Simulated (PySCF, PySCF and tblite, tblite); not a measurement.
# C₈H₁₂O₂: conformers and averaged spectra, part 2 of 4

PySCF and tblite. Atoms count from 0. The steps go on from the part before.

## 5. Shieldings, conformer 1: WP04/6-31G*

The job: settings as JSON, then the geometry in Å.

```
{"job": {"xc": "WP04", "basis": "6-31G*", "kind": "nmr", "pop": true}, "charge": 0, "multiplicity": 1}
C     -3.800377    -0.933181    -1.211253
C     -2.583775    -0.640336    -0.762566
C     -1.551329    -0.074069    -1.602205
C     -0.334165     0.298478    -1.206165
C      0.194093     0.230305     0.194322
C     -0.229324     1.455903     1.009641
O      1.628245     0.186816     0.103777
C      2.291419    -0.409999     1.095400
C      3.774837    -0.394926     0.828567
O      1.767625    -0.905647     2.058258
H     -4.081219    -0.754088    -2.236399
H     -4.557630    -1.355928    -0.574039
H     -2.333255    -0.825115     0.272407
H     -1.819320     0.052526    -2.643255
H      0.363972     0.718765    -1.915519
H     -0.134972    -0.679941     0.711283
H      0.169424     1.382010     2.018753
H      0.150485     2.360477     0.540201
H     -1.313167     1.508178     1.055883
H      4.072664     0.574383     0.439740
H      4.313114    -0.624504     1.742880
H      4.002246    -1.150722     0.079441
```

Output:

```text
coarse grid: 18304 points
cycle   1  E = -473.0743570681  dE =  1.313e+00  |g| = 1.300e+00  |ddm| = 4.515e+00
cycle   2  E = -472.3902721603  dE =  6.841e-01  |g| = 2.242e+00  |ddm| = 2.856e+00
cycle   3  E = -473.3614367056  dE = -9.712e-01  |g| = 5.491e-01  |ddm| = 2.180e+00
cycle   4  E = -473.4233532749  dE = -6.192e-02  |g| = 1.515e-01  |ddm| = 5.277e-01
cycle   5  E = -473.4266469591  dE = -3.294e-03  |g| = 6.996e-02  |ddm| = 1.489e-01
cycle   6  E = -473.4276861573  dE = -1.039e-03  |g| = 1.505e-02  |ddm| = 6.328e-02
cycle   7  E = -473.4277356791  dE = -4.952e-05  |g| = 7.313e-03  |ddm| = 2.019e-02
cycle   8  E = -473.4277493380  dE = -1.366e-05  |g| = 1.643e-03  |ddm| = 7.389e-03
cycle   9  E = -473.4277499710  dE = -6.330e-07  |g| = 3.940e-04  |ddm| = 1.726e-03
final grid: 176544 points
cycle  10  E = -473.3142994859  dE = -6.898e-05  |g| = 1.171e-02  |ddm| = 4.812e-02
cycle  11  E = -473.3142749897  dE =  2.450e-05  |g| = 1.611e-02  |ddm| = 2.414e-02
cycle  12  E = -473.3143328522  dE = -5.786e-05  |g| = 3.438e-03  |ddm| = 1.372e-02
cycle  13  E = -473.3143351001  dE = -2.248e-06  |g| = 7.525e-04  |ddm| = 2.800e-03
cycle  14  E = -473.3143352011  dE = -1.010e-07  |g| = 2.682e-04  |ddm| = 7.657e-04
cycle  15  E = -473.3143352145  dE = -1.346e-08  |g| = 6.615e-05  |ddm| = 2.423e-04
cycle  16  E = -473.3143352155  dE = -9.084e-10  |g| = 2.303e-05  |ddm| = 7.523e-05
converged SCF energy = -473.3143352155

GIAO shielding tensors (ppm)
atom      isotropic    diamagn.    paramagn.     s11        s22        s33       span
  0 C       75.781     256.614    -180.833    -14.645     80.571    161.417    176.062
  1 C       64.624     260.755    -196.131    -37.869     66.274    165.467    203.335
  2 C       66.589     253.170    -186.581    -22.216     72.566    149.416    171.632
  3 C       62.372     259.373    -197.001    -25.693     67.293    145.515    171.208
  4 C      115.555     251.048    -135.492     82.593    115.385    148.688     66.095
  5 C      162.726     253.304     -90.578    141.936    164.210    182.033     40.097
  6 O      124.334     403.045    -278.711    -24.942    191.773    206.172    231.114
  7 C       27.917     246.917    -219.000    -61.122     63.651     81.222    142.344
  8 C      164.008     252.298     -88.290    143.963    158.513    189.549     45.586
  9 O      -56.432     404.507    -460.938   -311.381   -166.899    308.985    620.366
 10 H       27.725      29.940      -2.215     25.185     26.732     31.259      6.074
 11 H       27.724      29.965      -2.241     25.535     26.703     30.935      5.400
 12 H       26.364      37.100     -10.736     23.131     24.145     31.817      8.687
 13 H       26.961      30.741      -3.780     24.976     25.683     30.224      5.248
 14 H       27.107      33.251      -6.144     24.873     25.914     30.533      5.660
 15 H       26.689      37.372     -10.683     23.096     26.723     30.250      7.154
 16 H       30.963      32.914      -1.951     26.908     30.474     35.506      8.598
 17 H       31.449      32.643      -1.195     28.870     29.803     35.673      6.803
 18 H       31.622      33.498      -1.876     27.586     30.904     36.376      8.790
 19 H       30.787      29.813       0.974     27.011     30.970     34.380      7.369
 20 H       30.925      26.438       4.488     27.235     29.838     35.703      8.468
 21 H       30.634      29.449       1.185     27.717     29.632     34.554      6.837
```

It took 24 s on 1 thread of Arm Neoverse V2, shared host; peak memory 0.79 GiB.

In short: HOMO -7.62 eV, LUMO -2.70 eV; dipole 1.85 D.

## 6. Single-point energy, conformer 1: PBE0/def2-SVP

The job, as its differences from that of step 5:

```diff
@@ -1,2 +1,2 @@
-{"job": {"xc": "WP04", "basis": "6-31G*", "kind": "nmr", "pop": true}, "charge": 0, "multiplicity": 1}
+{"job": {"xc": "PBE0", "basis": "def2-SVP", "kind": "sp"}, "charge": 0, "multiplicity": 1}
 C     -3.800377    -0.933181    -1.211253
```

Output:

```text
coarse grid: 18304 points
cycle   1  E = -461.3727712542  dE =  1.381e+00  |g| = 9.096e-01  |ddm| = 4.910e+00
cycle   2  E = -461.0694656309  dE =  3.033e-01  |g| = 1.559e+00  |ddm| = 2.254e+00
cycle   3  E = -461.5259486802  dE = -4.565e-01  |g| = 2.918e-01  |ddm| = 1.632e+00
cycle   4  E = -461.5426640629  dE = -1.672e-02  |g| = 7.928e-02  |ddm| = 3.079e-01
cycle   5  E = -461.5436427710  dE = -9.787e-04  |g| = 2.889e-02  |ddm| = 7.543e-02
cycle   6  E = -461.5438273293  dE = -1.846e-04  |g| = 5.084e-03  |ddm| = 2.788e-02
cycle   7  E = -461.5438322046  dE = -4.875e-06  |g| = 2.669e-03  |ddm| = 7.713e-03
final grid: 176544 points
cycle   8  E = -461.6246224771  dE = -3.999e-05  |g| = 1.358e-02  |ddm| = 5.095e-02
cycle   9  E = -461.6245731935  dE =  4.928e-05  |g| = 2.075e-02  |ddm| = 2.920e-02
cycle  10  E = -461.6246617384  dE = -8.854e-05  |g| = 2.614e-03  |ddm| = 1.827e-02
cycle  11  E = -461.6246631693  dE = -1.431e-06  |g| = 5.164e-04  |ddm| = 2.450e-03
cycle  12  E = -461.6246632152  dE = -4.589e-08  |g| = 1.803e-04  |ddm| = 5.931e-04
cycle  13  E = -461.6246632209  dE = -5.766e-09  |g| = 6.591e-05  |ddm| = 2.153e-04
cycle  14  E = -461.6246632219  dE = -9.942e-10  |g| = 1.992e-05  |ddm| = 8.404e-05
converged SCF energy = -461.6246632219
```

Wall time 14 s (1 thread of Arm Neoverse V2, shared host); peak memory 0.69 GiB.

This run: HOMO -6.74 eV, LUMO -0.89 eV; dipole 1.72 D.

## 7. Shieldings, conformer 2: WP04/6-31G*

The job: settings as JSON, then the geometry in Å.

```
{"job": {"xc": "WP04", "basis": "6-31G*", "kind": "nmr", "pop": false}, "charge": 0, "multiplicity": 1}
C      2.662481    -1.617818     0.066414
C      1.684364    -0.717721     0.089134
C      1.516958     0.282187    -0.942940
C      0.551489     1.199992    -1.016843
C     -0.580934     1.393706    -0.043701
C     -0.134087     2.178413     1.187671
O     -1.122057     0.144821     0.420688
C     -1.806867    -0.578795    -0.467768
C     -2.242768    -1.889104     0.135246
O     -2.030140    -0.225174    -1.594861
H      3.383484    -1.649375    -0.734529
H      2.778908    -2.353875     0.843466
H      0.973914    -0.712714     0.903079
H      2.265005     0.262865    -1.726140
H      0.549751     1.896849    -1.842259
H     -1.390759     1.929571    -0.557208
H      0.668888     1.649194     1.693253
H      0.224773     3.157697     0.883725
H     -0.967308     2.299484     1.875115
H     -2.500398    -1.754927     1.181468
H     -3.084323    -2.287801    -0.422475
H     -1.410785    -2.588090     0.068615
```

Output:

```text
coarse grid: 18304 points
cycle   1  E = -473.0700888990  dE =  1.320e+00  |g| = 1.301e+00  |ddm| = 4.519e+00
cycle   2  E = -472.3678118544  dE =  7.023e-01  |g| = 2.256e+00  |ddm| = 2.863e+00
cycle   3  E = -473.3608823901  dE = -9.931e-01  |g| = 5.410e-01  |ddm| = 2.156e+00
cycle   4  E = -473.4203313750  dE = -5.945e-02  |g| = 1.528e-01  |ddm| = 5.187e-01
cycle   5  E = -473.4236546770  dE = -3.323e-03  |g| = 7.036e-02  |ddm| = 1.481e-01
cycle   6  E = -473.4247135769  dE = -1.059e-03  |g| = 1.031e-02  |ddm| = 5.811e-02
cycle   7  E = -473.4247316899  dE = -1.811e-05  |g| = 5.380e-03  |ddm| = 1.143e-02
cycle   8  E = -473.4247386774  dE = -6.988e-06  |g| = 1.530e-03  |ddm| = 5.706e-03
final grid: 176544 points
cycle   9  E = -473.3108058099  dE = -5.171e-05  |g| = 1.278e-02  |ddm| = 4.138e-02
cycle  10  E = -473.3107635163  dE =  4.229e-05  |g| = 1.907e-02  |ddm| = 2.697e-02
cycle  11  E = -473.3108434974  dE = -7.998e-05  |g| = 4.353e-03  |ddm| = 1.658e-02
cycle  12  E = -473.3108473751  dE = -3.878e-06  |g| = 8.045e-04  |ddm| = 3.502e-03
cycle  13  E = -473.3108474910  dE = -1.160e-07  |g| = 2.178e-04  |ddm| = 7.268e-04
cycle  14  E = -473.3108474995  dE = -8.430e-09  |g| = 7.145e-05  |ddm| = 2.221e-04
cycle  15  E = -473.3108475005  dE = -1.081e-09  |g| = 2.797e-05  |ddm| = 8.600e-05
cycle  16  E = -473.3108475007  dE = -1.766e-10  |g| = 1.055e-05  |ddm| = 3.369e-05
converged SCF energy = -473.3108475007

GIAO shielding tensors (ppm)
atom      isotropic    diamagn.    paramagn.     s11        s22        s33       span
  0 C       76.177     258.756    -182.579    -13.906     81.914    160.523    174.428
  1 C       62.860     261.590    -198.731    -38.936     62.387    165.128    204.064
  2 C       63.881     254.169    -190.288    -26.662     69.826    148.479    175.141
  3 C       61.440     257.387    -195.947    -32.489     66.048    150.761    183.250
  4 C      114.526     243.520    -128.994     88.992    109.893    144.694     55.702
  5 C      163.688     251.337     -87.649    153.008    157.127    180.929     27.921
  6 O      113.409     405.860    -292.451    -40.726    182.970    197.983    238.708
  7 C       28.490     249.121    -220.630    -61.592     64.591     82.471    144.063
  8 C      164.306     254.839     -90.533    145.071    158.566    189.281     44.210
  9 O      -67.517     402.899    -470.416   -324.835   -182.458    304.743    629.578
 10 H       27.823      31.128      -3.305     25.237     26.867     31.365      6.128
 11 H       27.775      31.899      -4.123     25.377     26.811     31.139      5.762
 12 H       25.659      38.803     -13.144     21.248     23.989     31.739     10.491
 13 H       26.947      30.689      -3.743     25.116     25.818     29.906      4.790
 14 H       26.998      30.869      -3.872     25.702     26.062     29.229      3.527
 15 H       27.564      31.340      -3.776     24.917     27.199     30.574      5.657
 16 H       31.086      33.193      -2.107     27.442     31.275     34.542      7.100
 17 H       31.494      29.886       1.608     27.977     29.676     36.827      8.850
 18 H       31.246      30.726       0.520     27.810     29.130     36.799      8.989
 19 H       30.777      31.401      -0.624     27.085     30.958     34.288      7.203
 20 H       30.961      28.292       2.669     27.299     29.612     35.972      8.673
 21 H       30.592      32.742      -2.151     27.228     30.570     33.977      6.749
```

Run time: 24 s. Hardware: 1 thread of Arm Neoverse V2, shared host; peak memory 0.8 GiB.

This run: HOMO -7.51 eV, LUMO -2.62 eV; dipole 1.93 D.

## 8. Single-point energy, conformer 2: PBE0/def2-SVP

The job, as its differences from that of step 7:

```diff
@@ -1,2 +1,2 @@
-{"job": {"xc": "WP04", "basis": "6-31G*", "kind": "nmr", "pop": false}, "charge": 0, "multiplicity": 1}
+{"job": {"xc": "PBE0", "basis": "def2-SVP", "kind": "sp"}, "charge": 0, "multiplicity": 1}
 C      2.662481    -1.617818     0.066414
```

Output:

```text
coarse grid: 18304 points
cycle   1  E = -461.3707751912  dE =  1.387e+00  |g| = 9.094e-01  |ddm| = 4.911e+00
cycle   2  E = -461.0630678524  dE =  3.077e-01  |g| = 1.567e+00  |ddm| = 2.258e+00
cycle   3  E = -461.5254331449  dE = -4.624e-01  |g| = 2.863e-01  |ddm| = 1.614e+00
cycle   4  E = -461.5413752153  dE = -1.594e-02  |g| = 8.112e-02  |ddm| = 3.027e-01
cycle   5  E = -461.5424029940  dE = -1.028e-03  |g| = 2.916e-02  |ddm| = 7.713e-02
cycle   6  E = -461.5425915328  dE = -1.885e-04  |g| = 4.532e-03  |ddm| = 2.648e-02
cycle   7  E = -461.5425951112  dE = -3.578e-06  |g| = 2.161e-03  |ddm| = 5.510e-03
final grid: 176544 points
cycle   8  E = -461.6228291702  dE = -3.505e-05  |g| = 1.303e-02  |ddm| = 4.984e-02
cycle   9  E = -461.6227876880  dE =  4.148e-05  |g| = 1.948e-02  |ddm| = 2.736e-02
cycle  10  E = -461.6228649013  dE = -7.721e-05  |g| = 2.636e-03  |ddm| = 1.706e-02
cycle  11  E = -461.6228663698  dE = -1.468e-06  |g| = 5.231e-04  |ddm| = 2.485e-03
cycle  12  E = -461.6228664194  dE = -4.969e-08  |g| = 1.390e-04  |ddm| = 5.451e-04
cycle  13  E = -461.6228664229  dE = -3.491e-09  |g| = 5.232e-05  |ddm| = 1.945e-04
cycle  14  E = -461.6228664235  dE = -6.132e-10  |g| = 1.910e-05  |ddm| = 7.214e-05
converged SCF energy = -461.6228664235
```

Wall time 15 s (1 thread of Arm Neoverse V2, shared host); peak memory 0.7 GiB.

Key values: HOMO -6.64 eV, LUMO -0.82 eV; dipole 1.86 D.

## 9. Shieldings, conformer 3: WP04/6-31G*

The job: settings as JSON, then the geometry in Å.

```
{"job": {"xc": "WP04", "basis": "6-31G*", "kind": "nmr", "pop": false}, "charge": 0, "multiplicity": 1}
C     -2.932079     1.651063     0.313956
C     -1.906605     0.817705     0.168807
C     -1.986196    -0.388640    -0.623989
C     -1.013314    -1.279895    -0.821079
C      0.376715    -1.249056    -0.249882
C      0.395239    -1.764416     1.192351
O      0.906106     0.087173    -0.292701
C      2.212829     0.229701    -0.518710
C      2.581840     1.690480    -0.570985
O      2.980284    -0.683623    -0.670939
H     -3.882196     1.467696    -0.161872
H     -2.861973     2.544011     0.911136
H     -0.962847     1.026608     0.648528
H     -2.944707    -0.566629    -1.096782
H     -1.215768    -2.151007    -1.428719
H      1.037745    -1.880131    -0.858683
H     -0.221887    -1.129737     1.823467
H      0.005914    -2.778311     1.221689
H      1.415600    -1.766013     1.569124
H      3.662165     1.794974    -0.564817
H      2.179580     2.121134    -1.485443
H      2.143231     2.214520     0.273497
```

Output:

```text
coarse grid: 18304 points
cycle   1  E = -473.0706488682  dE =  1.315e+00  |g| = 1.300e+00  |ddm| = 4.514e+00
cycle   2  E = -472.3880544403  dE =  6.826e-01  |g| = 2.240e+00  |ddm| = 2.865e+00
cycle   3  E = -473.3619160000  dE = -9.739e-01  |g| = 5.325e-01  |ddm| = 2.164e+00
cycle   4  E = -473.4197427622  dE = -5.783e-02  |g| = 1.537e-01  |ddm| = 5.215e-01
cycle   5  E = -473.4231771955  dE = -3.434e-03  |g| = 6.920e-02  |ddm| = 1.483e-01
cycle   6  E = -473.4241909473  dE = -1.014e-03  |g| = 1.234e-02  |ddm| = 5.739e-02
cycle   7  E = -473.4242197828  dE = -2.884e-05  |g| = 6.637e-03  |ddm| = 1.614e-02
cycle   8  E = -473.4242312156  dE = -1.143e-05  |g| = 1.689e-03  |ddm| = 6.987e-03
cycle   9  E = -473.4242318749  dE = -6.594e-07  |g| = 5.263e-04  |ddm| = 1.840e-03
final grid: 176544 points
cycle  10  E = -473.3112343516  dE = -5.712e-05  |g| = 1.178e-02  |ddm| = 3.899e-02
cycle  11  E = -473.3112111113  dE =  2.324e-05  |g| = 1.594e-02  |ddm| = 2.419e-02
cycle  12  E = -473.3112684022  dE = -5.729e-05  |g| = 3.535e-03  |ddm| = 1.378e-02
cycle  13  E = -473.3112707788  dE = -2.377e-06  |g| = 7.439e-04  |ddm| = 2.828e-03
cycle  14  E = -473.3112708751  dE = -9.640e-08  |g| = 2.436e-04  |ddm| = 7.088e-04
cycle  15  E = -473.3112708861  dE = -1.094e-08  |g| = 6.273e-05  |ddm| = 2.366e-04
cycle  16  E = -473.3112708869  dE = -8.037e-10  |g| = 2.140e-05  |ddm| = 7.039e-05
converged SCF energy = -473.3112708869

GIAO shielding tensors (ppm)
atom      isotropic    diamagn.    paramagn.     s11        s22        s33       span
  0 C       75.886     257.979    -182.093    -14.210     81.355    160.514    174.724
  1 C       62.028     261.646    -199.617    -39.524     60.995    164.613    204.137
  2 C       61.119     252.325    -191.206    -31.111     67.035    147.432    178.543
  3 C       65.294     256.733    -191.439    -26.387     70.798    151.470    177.857
  4 C      115.908     243.977    -128.068     83.126    117.477    147.122     63.996
  5 C      162.120     252.278     -90.158    149.779    155.634    180.948     31.169
  6 O      124.126     407.010    -282.885    -31.540    197.541    206.376    237.916
  7 C       28.257     248.259    -220.002    -61.455     65.146     81.079    142.533
  8 C      163.764     254.130     -90.367    143.278    158.485    189.527     46.249
  9 O      -53.401     400.739    -454.140   -309.707   -162.602    312.106    621.813
 10 H       27.770      30.094      -2.324     25.265     26.843     31.201      5.936
 11 H       27.725      31.832      -4.107     25.484     26.734     30.957      5.473
 12 H       25.555      38.992     -13.438     21.480     23.522     31.662     10.183
 13 H       26.775      29.197      -2.422     25.018     25.461     29.848      4.830
 14 H       27.214      29.968      -2.754     24.996     26.805     29.840      4.845
 15 H       27.069      32.253      -5.183     23.843     27.600     29.764      5.921
 16 H       31.262      33.891      -2.629     27.816     31.260     34.710      6.894
 17 H       31.539      30.740       0.799     28.214     29.367     37.036      8.822
 18 H       31.088      32.021      -0.933     27.151     30.324     35.787      8.636
 19 H       30.915      27.766       3.149     27.124     29.753     35.868      8.745
 20 H       30.604      31.024      -0.420     27.556     29.984     34.272      6.716
 21 H       30.729      32.710      -1.981     26.911     31.189     34.085      7.174
```

Run time: 22 s. Hardware: 1 thread of Arm Neoverse V2, shared host; peak memory 0.8 GiB.

This run: HOMO -7.58 eV, LUMO -2.67 eV; dipole 1.86 D.

## 10. Single-point energy, conformer 3: PBE0/def2-SVP

The job, as its differences from that of step 9:

```diff
@@ -1,2 +1,2 @@
-{"job": {"xc": "WP04", "basis": "6-31G*", "kind": "nmr", "pop": false}, "charge": 0, "multiplicity": 1}
+{"job": {"xc": "PBE0", "basis": "def2-SVP", "kind": "sp"}, "charge": 0, "multiplicity": 1}
 C     -2.932079     1.651063     0.313956
```

Output:

```text
coarse grid: 18304 points
cycle   1  E = -461.3710367369  dE =  1.381e+00  |g| = 9.082e-01  |ddm| = 4.911e+00
cycle   2  E = -461.0711271071  dE =  2.999e-01  |g| = 1.554e+00  |ddm| = 2.254e+00
cycle   3  E = -461.5247434029  dE = -4.536e-01  |g| = 2.856e-01  |ddm| = 1.624e+00
cycle   4  E = -461.5406918309  dE = -1.595e-02  |g| = 8.080e-02  |ddm| = 3.037e-01
cycle   5  E = -461.5417146592  dE = -1.023e-03  |g| = 2.901e-02  |ddm| = 7.533e-02
cycle   6  E = -461.5418998601  dE = -1.852e-04  |g| = 4.671e-03  |ddm| = 2.577e-02
cycle   7  E = -461.5419039312  dE = -4.071e-06  |g| = 2.251e-03  |ddm| = 6.282e-03
final grid: 176544 points
cycle   8  E = -461.6225093023  dE = -3.301e-05  |g| = 1.300e-02  |ddm| = 4.096e-02
cycle   9  E = -461.6224698387  dE =  3.946e-05  |g| = 1.933e-02  |ddm| = 2.643e-02
cycle  10  E = -461.6225447780  dE = -7.494e-05  |g| = 2.655e-03  |ddm| = 1.642e-02
cycle  11  E = -461.6225462015  dE = -1.424e-06  |g| = 5.296e-04  |ddm| = 2.447e-03
cycle  12  E = -461.6225462519  dE = -5.037e-08  |g| = 1.488e-04  |ddm| = 5.646e-04
cycle  13  E = -461.6225462561  dE = -4.209e-09  |g| = 4.844e-05  |ddm| = 2.023e-04
cycle  14  E = -461.6225462566  dE = -5.234e-10  |g| = 1.687e-05  |ddm| = 6.497e-05
converged SCF energy = -461.6225462566
```

Wall time 14 s (1 thread of Arm Neoverse V2, shared host); peak memory 0.7 GiB.

Key values: HOMO -6.71 eV, LUMO -0.84 eV; dipole 1.70 D.

(Part 2 of 4 ends here.)
